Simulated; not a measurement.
# RbFe2As2 (I4/mmm): equation of state, part 3 of 4

How stiff is RbFe2As2 (I4/mmm)? Energies and pressures are computed at volumes on both sides of the relaxed cell and fitted.

DFT PBE, scalar-relativistic, plane waves, PAW. Spin polarisation is switched off on purpose; where the compound carries moments, volume, stiffness and gap are then not the real material's.

## 4. At 0.960 of the relaxed volume

input.yaml

```yaml
crystal:
  lattice:
    - [-1.872871977, 1.872871977, 7.1768493257]
    - [1.872871977, -1.872871977, 7.1768493257]
    - [1.872871977, 1.872871977, -7.1768493257]
  atoms:
    - { symbol: Rb, position: [0.0, 0.0, 0.0] }
    - { symbol: Fe, position: [0.75, 0.25, 0.5] }
    - { symbol: Fe, position: [0.25, 0.75, 0.5] }
    - { symbol: As, position: [0.3434672655, 0.3434672655, 0.0] }
    - { symbol: As, position: [0.6565327345, 0.6565327345, 0.0] }
basis:
  ecutwfc: 420
  ecutrho_ratio: 4
kpoints:
  mp_grid: { grid: [14, 14, 14] }
hamiltonian:
  xc: pbe
scf:
  occupations: { method: gaussian, width: 0.05 }
output:
  forces: true
  stress: true
  eigenvalues: true
relax:
  f_tol: 0.01
  max_steps: 40
  cell: { stress_tol: 0.1, fix: [volume] }
```

Launch:

```console
dft run input.yaml --threads 1 --pin off --max-ram 2560MiB --backend cpu --events-out ev --progress --plain --runs-dir out
```

Output:

```text
Warning: RAYON_NUM_THREADS=1 ignored (pool sized by the plan → 1); use --threads N
basis.fft_grid_basis auto: the FFT boxes are laid along the combinations [[1, 0, 1], [0, 1, 1], [0, 0, 1]] of the cell's own vectors, 3.746, 3.746 and 7.650 Å long. The dense box has 27×27×54 points. Along the cell's own vectors, as sized, it would have 54×54×54, 4.00 times as many. Of the 16 symmetry operations that the crystal satisfies within crystal.symmetry.tolerance (time reversal apart; of a slab, those that keep its plane) the dense box along the cell's own vectors carries 16, and the one as laid loses 12 of those. basis.fft_grid_basis: typed keeps the cell's own vectors: state it where this run's energies or levels are differenced outside the engine with another run's, or held beside a run that keeps those vectors.
Engine: dft, aarch64-unknown-linux-gnu
Pseudopotentials: kind: paw
Pseudopotential: Rb, paw, valence charge 9, recommended cutoff 420 eV (normal), Rb.paw
Pseudopotential: Fe, paw, valence charge 16, recommended cutoff 420 eV (normal), Fe.paw
Pseudopotential: As, paw, valence charge 15, recommended cutoff 420 eV (normal), As.paw
Functional definition: PBE
  parameter kappa = 0.804
  parameter beta = 0.06672455060314922
  exchange = pbe_x(kappa = kappa, mu = beta*pi^2/3)
  correlation = pbe_c(beta = beta)
Crystal: 5 atoms, lattice volume = 100.695 Å³
Basis set: ecut = 420 eV, 1963 PW (Γ), FFT grids on a1+a3, a2+a3, a3, exchange–correlation on 54×54×108 points (8 copies of the dense FFT grid, shifted against one another)
Bands: 43, of which v1, the nominal top of the filled ones, is band 36 counted from 1 (35 counted from 0)
Symmetry: 16 space group operations
Space group: I4/mmm (ITA 139), of the structure as read, at distance tolerance 4.7e-5 Å
k-points: 244 of 2744
Non-local potential: Rb, projectors of the file, l = 0: 3, l = 1: 2, l = 2: 2
Non-local potential: Fe, projectors of the file, l = 0: 3, l = 1: 2, l = 2: 3, l = 3: 1
Non-local potential: As, projectors of the file, l = 0: 2, l = 1: 2, l = 2: 3, l = 3: 1
PAW form: soft (Blöchl's): semilocal exchange-correlation on the pseudo side does not see the compensation charge
PAW one-centre angular grid: Rb, 110 points (default); XC on 64 Gauss nodes
PAW one-centre angular grid: Fe, 590 points (default); XC on 64 Gauss nodes
PAW one-centre angular grid: As, 590 points (default); XC on 64 Gauss nodes
Initial density: superposition of atomic densities (neutral atoms: chi_scale 0, normalization atom), corrected by the library's trained network
Initial wavefunctions: pseudopotential atomic-orbital guess
Functional: x = pbe(κ = 0.804, μ = 0.2195149727645171), c = pbe(β = 0.06672455060314922)
SCF iter   1: F=—  HF=-21941.868125 eV  |F-HF|=—  |Δ(HF+E_count)|=         —  Δρ=9.71e-3  dr2=1.06e-1  ethr=1.77e-3  ⟨swp⟩=6.5  Hψ=39832  notcnv=0  defer=2
preconditioner: auto → LDOS  [metal: Δε(μ)=0.008 eV  Ē_g=7.816 eV  σ=0.050 eV  W_gap=0.09  n_scr=32 (ndim 8)  ℏωp=21.3 eV  f_vac=0.046  D(μ)=5.12/eV (n_scr^D=50)  β→1.0]
SCF iter   2: F=—  HF=-21941.885627 eV  |F-HF|=—  |Δ(HF+E_count)|=   1.75e-2  Δρ=1.62e-2  dr2=2.98e-1  ethr=1.49e-4  ⟨swp⟩=2.9  Hψ=16534  notcnv=0  defer=682
SCF iter   3: F=—  HF=-21941.859381 eV  |F-HF|=—  |Δ(HF+E_count)|=   2.62e-2  Δρ=2.43e-3  dr2=5.34e-3  ethr=1.49e-4  ⟨swp⟩=2.5  Hψ=13463  notcnv=0  defer=682
SCF iter   4: F=—  HF=-21941.858974 eV  |F-HF|=—  |Δ(HF+E_count)|=   4.06e-4  Δρ=9.92e-4  dr2=3.51e-4  ethr=7.52e-6  ⟨swp⟩=2.0  Hψ=12730  notcnv=0  defer=682
SCF iter   5: F=—  HF=-21941.858863 eV  |F-HF|=—  |Δ(HF+E_count)|=   1.11e-4  Δρ=8.49e-5  dr2=7.85e-6  ethr=4.94e-7  ⟨swp⟩=2.0  Hψ=12043  notcnv=0  defer=682
SCF iter   6: F=—  HF=-21941.858842 eV  |F-HF|=—  |Δ(HF+E_count)|=   2.04e-5  Δρ=4.82e-5  dr2=2.15e-6  ethr=1.11e-8  ⟨swp⟩=2.0  Hψ=12825  notcnv=0  defer=682
SCF iter   7: F=-21941.858842 eV  HF=-21941.858842 eV  |F-HF|=2.40e-8  |Δ(HF+E_count)|=   6.81e-8  Δρ=8.21e-6  dr2=3.67e-8  ethr=1.41e-10  ⟨swp⟩=8.9  Hψ=50013  notcnv=0
SCF 1 converged in 7 iterations: F = -21941.858842 eV  dr2 = 3.67e-8
relax step   1: F+E_penalty+E_count = -21941.85884233 eV  Δ(F+E_penalty+E_count) = +0.000e0 eV  max|allowed force component| = 2.781e-1 eV/Å  Δτ_max = 0.0000 Å  P = +2.822 GPa  Ω = 100.695 Å³  fix = [volume]  reactions: volume +2.822 GPa  (7 SCF iters, dr2 threshold 1.00e-7 eV, accepted)
Initial density: handed on by an earlier stage of this run
Initial wavefunctions: those handed on with the density
iter 1 solved again at ethr=8.47e-7 eV; its pass at ethr=3.10e-3 eV (dr2=6.01e-4 eV) is discarded
SCF iter   1: F=—  HF=-21941.864145 eV  |F-HF|=—  |Δ(HF+E_count)|=         —  Δρ=9.95e-4  dr2=5.93e-4  ethr=8.47e-7  ⟨swp⟩=2.2  Hψ=45909  notcnv=0
preconditioner: auto → LDOS  [metal: Δε(μ)=0.008 eV  Ē_g=7.796 eV  σ=0.050 eV  W_gap=0.09  n_scr=32 (ndim 8)  ℏωp=21.3 eV  f_vac=0.033  D(μ)=5.79/eV (n_scr^D=50)  β→1.0]
SCF iter   2: F=—  HF=-21941.864145 eV  |F-HF|=—  |Δ(HF+E_count)|=   9.06e-7  Δρ=8.50e-4  dr2=5.41e-4  ethr=8.35e-7  ⟨swp⟩=2.0  Hψ=17189  notcnv=0
SCF iter   3: F=—  HF=-21941.864048 eV  |F-HF|=—  |Δ(HF+E_count)|=   9.79e-5  Δρ=4.46e-4  dr2=1.48e-4  ethr=7.62e-7  ⟨swp⟩=3.0  Hψ=19186  notcnv=0
SCF iter   4: F=—  HF=-21941.864017 eV  |F-HF|=—  |Δ(HF+E_count)|=   3.05e-5  Δρ=1.19e-4  dr2=1.04e-5  ethr=2.08e-7  ⟨swp⟩=1.9  Hψ=11071  notcnv=0
SCF iter   5: F=-21941.864014 eV  HF=-21941.864015 eV  |F-HF|=2.78e-7  |Δ(HF+E_count)|=   2.28e-6  Δρ=2.26e-5  dr2=3.96e-7  ethr=7.04e-10  ⟨swp⟩=3.3  Hψ=43488  notcnv=0
SCF 2 converged in 5 iterations: F = -21941.864014 eV  dr2 = 3.96e-7
relax step   2: F+E_penalty+E_count = -21941.86401448 eV  Δ(F+E_penalty+E_count) = -5.172e-3 eV  max|allowed force component| = 1.015e-1 eV/Å  Δτ_max = 0.0134 Å  P = +2.227 GPa  Ω = 100.695 Å³  energy of the carried Pulay correction = -1.266e-17 eV  fix = [volume]  reactions: volume +2.227 GPa  (5 SCF iters, dr2 threshold 5.00e-7 eV, accepted)
Basis set: ecut = 420 eV, 1955 PW (Γ), FFT grids on a1+a3, a2+a3, a3, exchange–correlation on 54×54×108 points (8 copies of the dense FFT grid, shifted against one another)
iter 1 solved again at ethr=4.84e-7 eV; its pass at ethr=3.10e-3 eV (dr2=3.44e-4 eV) is discarded
SCF iter   1: F=—  HF=-21941.864847 eV  |F-HF|=—  |Δ(HF+E_count)|=         —  Δρ=6.84e-4  dr2=3.53e-4  ethr=4.84e-7  ⟨swp⟩=2.0  Hψ=39177  notcnv=0
preconditioner: auto → LDOS  [metal: Δε(μ)=0.008 eV  Ē_g=7.783 eV  σ=0.050 eV  W_gap=0.09  n_scr=32 (ndim 8)  ℏωp=21.3 eV  f_vac=0.033  D(μ)=5.77/eV (n_scr^D=50)  β→1.0]
SCF iter   2: F=—  HF=-21941.864849 eV  |F-HF|=—  |Δ(HF+E_count)|=   1.86e-6  Δρ=7.33e-4  dr2=4.27e-4  ethr=4.84e-7  ⟨swp⟩=2.0  Hψ=15354  notcnv=0
SCF iter   3: F=—  HF=-21941.864809 eV  |F-HF|=—  |Δ(HF+E_count)|=   3.99e-5  Δρ=3.82e-4  dr2=1.08e-4  ethr=4.84e-7  ⟨swp⟩=2.0  Hψ=13224  notcnv=0
SCF iter   4: F=—  HF=-21941.864797 eV  |F-HF|=—  |Δ(HF+E_count)|=   1.24e-5  Δρ=9.82e-5  dr2=7.15e-6  ethr=1.52e-7  ⟨swp⟩=2.0  Hψ=11136  notcnv=0
SCF iter   5: F=-21941.864796 eV  HF=-21941.864796 eV  |F-HF|=2.78e-7  |Δ(HF+E_count)|=   1.02e-6  Δρ=1.76e-5  dr2=2.94e-7  ethr=7.04e-10  ⟨swp⟩=3.2  Hψ=41791  notcnv=0
SCF 3 converged in 5 iterations: F = -21941.864796 eV  dr2 = 2.94e-7
relax step   3: F+E_penalty+E_count = -21941.86479556 eV  Δ(F+E_penalty+E_count) = -7.811e-4 eV  max|allowed force component| = 8.654e-3 eV/Å  Δτ_max = 0.0073 Å  P = +1.922 GPa  Ω = 100.695 Å³  energy of the carried Pulay correction = -1.266e-17 eV  fix = [volume]  reactions: volume +1.922 GPa  (5 SCF iters, dr2 threshold 5.00e-7 eV, accepted)
Initial wavefunctions: pseudopotential atomic-orbital guess (no wavefunctions were taken with the density)
iter 1 solved again at ethr=3.56e-7 eV; its pass at ethr=3.10e-3 eV (dr2=2.53e-4 eV) is discarded
SCF iter   1: F=—  HF=-21941.864816 eV  |F-HF|=—  |Δ(HF+E_count)|=         —  Δρ=1.55e-5  dr2=2.48e-7  ethr=3.56e-7  ⟨swp⟩=3.1  Hψ=65178  notcnv=0
eigensolver tolerance schedule: the retry pair's looser diagonalisation over-reported the residual by 1020.66 of it (diagonalisation noise at 0.13 of the residual, at the tolerance the schedule requests for it); recorded, not acted on — ethr = c·dr2/N_el stays at c = 1.0e-1
preconditioner: auto → LDOS  [metal: Δε(μ)=0.007 eV  Ē_g=7.783 eV  σ=0.050 eV  W_gap=0.08  n_scr=32 (ndim 8)  ℏωp=21.3 eV  f_vac=0.033  D(μ)=5.76/eV (n_scr^D=50)  β→1.0]
SCF iter   2: F=—  HF=-21941.864800 eV  |F-HF|=—  |Δ(HF+E_count)|=   1.64e-5  Δρ=2.81e-5  dr2=5.55e-7  ethr=3.49e-10  ⟨swp⟩=3.0  Hψ=21547  notcnv=0
SCF iter   3: F=—  HF=-21941.864800 eV  |F-HF|=—  |Δ(HF+E_count)|=   6.65e-8  Δρ=2.89e-6  dr2=5.71e-9  ethr=3.49e-10  ⟨swp⟩=2.0  Hψ=12585  notcnv=0
SCF iter   4: F=—  HF=-21941.864800 eV  |F-HF|=—  |Δ(HF+E_count)|=  7.20e-10  Δρ=8.40e-7  dr2=5.89e-10  ethr=8.05e-12  ⟨swp⟩=2.0  Hψ=14422  notcnv=0
SCF iter   5: F=-21941.864800 eV  HF=-21941.864800 eV  |F-HF|=7.28e-12  |Δ(HF+E_count)|=  1.31e-10  Δρ=2.33e-7  dr2=1.46e-11  ethr=1.00e-12  ⟨swp⟩=5.5  Hψ=40466  notcnv=0
SCF 4 converged in 5 iterations: F = -21941.864800 eV  dr2 = 1.46e-11
relax step   4: F+E_penalty+E_count = -21941.86480004 eV  Δ(F+E_penalty+E_count) = -4.474e-6 eV  max|allowed force component| = 8.599e-3 eV/Å  Δτ_max = 0.0000 Å  P = +1.921 GPa  Ω = 100.695 Å³  fix = [volume]  reactions: volume +1.921 GPa  stress off target by 7.05e-2 GPa on what of the cell is left free  SCF on the basis re-selected at this cell (its energy is not comparable with the rows above)  (5 SCF iters)
basis re-selected at this cell: Δ(F+E_penalty+E_count) = -4.474e-6 eV, ΔP = -0.000 GPa vs the last step (what re-selecting the basis moved, of the pressure what is left beyond the Pulay correction that the steps carried, after the strain that the cell walked since its last selection, with what the two solves' SCF thresholds leave and, on support functions, any second-order correction that the steps lacked; it is no measure of the basis error at this ecutwfc). This SCF's stress stands 7.05e-2 GPa from its target on what of the cell is left free (relax.cell.stress_tol is 1.00e-1 GPa) and its largest allowed force component is 8.60e-3 eV/Å (relax.f_tol is 1.00e-2 eV/Å): within both
SCF converged after 5 iterations
Free energy (F): -21941.864800 eV
Harris-Foulkes:  -21941.864800 eV  (|F-HF|=7.28e-12)
Internal energy: -21941.857601 eV  (E = F + TS)
E sigma→0 (E₀):  -21941.861200 eV
Entropy (-TS):   -0.007200 eV (-1.440 meV/atom)
Fermi energy:    10.662779 eV
--- Per-component energies (eV) ---
  E_band       = -1131.960626
  E_kinetic    = 1112.850382
  E_local      = -13361.066616  (includes V_loc(G=0)·N_el)
  E_nonlocal   = -733.292749
  E_hartree    = 6312.338758
  E_xc         = -528.223522
  E_vxc        = -603.743923  (∫ρ·V_xc dr)
  E_paw        = -9020.934065  (= ΣΔE_a)
  E_vpaw       = -171.387143  (= ΣTr[D̂ρ^β])
  E_aug_tail   = 0.001754  (compensation charges beyond the density's cutoff)
  E_ewald      = -5723.531543
  E_smearing   = -0.007200  (= −TS)
  E_closure    = 0.000000  (closes the sum)
  Σ components = -21941.864800   (vs F -21941.864800, Δ=0.00e0)
--- Forces (eV/Å), atoms counted from 1 ---
  atom   1  Rb    -0.00000000     0.00000000     0.00000000
  atom   2  Fe     0.00000000     0.00000000     0.00000000
  atom   3  Fe     0.00000000     0.00000000     0.00000000
  atom   4  As    -0.00000000     0.00000000     0.00859855
  atom   5  As    -0.00000000    -0.00000000    -0.00859855
  max |Σ_I F_I| component: 3.47e-18 eV/Å
--- Stress (GPa, compression-positive) ---
        1.886169      -0.000000      -0.000000
       -0.000000       1.886169      -0.000000
        0.000000      -0.000000       1.991931
  P = ⅓ Tr σ = 1.9214 GPa (19.214 kbar)
--- Band table (eV; the first three rows and the last of 244) ---
  k-point 0: bands = ["-75.7648", "-75.7368", "-41.9931", "-41.9931", "-41.8657", "-41.8657", "-41.7123", "-41.6822", "-24.3576", "-24.3543", "-24.3413", "-24.3401", "-24.3375", "-24.3375", "-24.3373", "-24.3373", "-24.3171", "-24.3170", "-16.6293", "-1.4214", "-1.2593", "-0.4864", "-0.4864", "0.5430", "6.0223", "6.9593", "7.6652", "7.6652", "8.3404", "8.8807", "8.8807", "10.1323", "10.2853", "10.9506", "11.2698", "11.2698", "11.7041", "12.7257", "14.1290", "14.1545", "14.1545", "14.2345", "15.3909"]
  k-point 1: bands = ["-75.7641", "-75.7375", "-41.9940", "-41.9863", "-41.8729", "-41.8651", "-41.7115", "-41.6829", "-24.3574", "-24.3542", "-24.3414", "-24.3402", "-24.3377", "-24.3375", "-24.3375", "-24.3373", "-24.3170", "-24.3170", "-16.6234", "-1.3812", "-1.2177", "-0.5198", "-0.4925", "0.5210", "6.1322", "7.0027", "7.5307", "7.6948", "8.4048", "8.6491", "8.8500", "10.1674", "10.2880", "10.8894", "11.0369", "11.0663", "11.8432", "12.8102", "13.4702", "13.4881", "14.8419", "14.9169", "15.6394"]
  k-point 2: bands = ["-75.7621", "-75.7394", "-41.9964", "-41.9670", "-41.8931", "-41.8634", "-41.7093", "-41.6849", "-24.3566", "-24.3539", "-24.3414", "-24.3405", "-24.3382", "-24.3380", "-24.3375", "-24.3374", "-24.3168", "-24.3167", "-16.6069", "-1.2879", "-1.1009", "-0.6118", "-0.4755", "0.4631", "6.4090", "7.1312", "7.2306", "7.7780", "8.0792", "8.5567", "8.7647", "10.2226", "10.2608", "10.5743", "10.7293", "10.7583", "11.9864", "12.8396", "12.8504", "12.9857", "15.4086", "15.5591", "16.2519"]
  k-point 243: bands = ["-75.7648", "-75.7368", "-41.9931", "-41.9931", "-41.8657", "-41.8657", "-41.7123", "-41.6822", "-24.3576", "-24.3543", "-24.3413", "-24.3401", "-24.3375", "-24.3375", "-24.3373", "-24.3373", "-24.3172", "-24.3170", "-16.6292", "-1.8385", "-0.4862", "-0.4862", "-0.2435", "-0.1219", "6.4743", "6.6607", "7.6290", "7.6290", "8.3405", "8.9299", "8.9299", "10.2544", "10.7311", "10.8538", "10.9510", "11.3305", "11.3305", "11.7041", "13.9343", "13.9343", "14.3859", "15.3696", "16.2393"]
--- Relaxed structure (3 steps of the walk, 3 accepted, 1 SCFs on fresh bases) ---
  F+E_penalty+E_count = -21941.86480004 eV   max|allowed force component| = 8.599e-3 eV/Å   (the final SCF, on the basis selected at the relaxed cell)
  cell:  # Å, volume = 100.6955 Å³
    - [-1.8757911668209883, 1.8757911668209883, 7.154528841681144]
    - [1.8757911668209883, -1.8757911668209883, 7.154528841681144]
    - [1.8757911668209883, 1.8757911668209883, -7.154528841681144]
  atoms:
    - { symbol: Rb, position: [-1.2085550338676014e-20, -1.2085550338676025e-20, -1.3898519078866402e-35] }
    - { symbol: Fe, position: [0.75, 0.25, 0.5] }
    - { symbol: Fe, position: [0.25, 0.75, 0.5] }
    - { symbol: As, position: [0.34490821081232503, 0.34490821081232503, 6.637807670819587e-36] }
    - { symbol: As, position: [0.6550917891876751, 0.6550917891876751, 1.676011492206655e-35] }
```

Run time: 4.2 min. Hardware: 1 thread of Arm Neoverse V1, shared host; peak memory 0.94 GiB.

Relaxation path:

```csv
step,energy from step 1 (meV/atom),largest force component (eV/Å),pressure (GPa),volume (Å³/atom)
1,0.0,0.278,2.82,20.139
2,-1.0,0.102,2.23,20.139
3,-1.2,0.009,1.92,20.139
4,-1.2,0.009,1.92,20.139
```

Step 1 is the start. Step 4 repeats the geometry before it on a plane-wave basis chosen anew for the final cell, which leaves the energy as it was.

This gives: volume 20.139 Å³/atom, pressure 1.92 GPa, metallic.

(Part 3 of 4 ends here.)
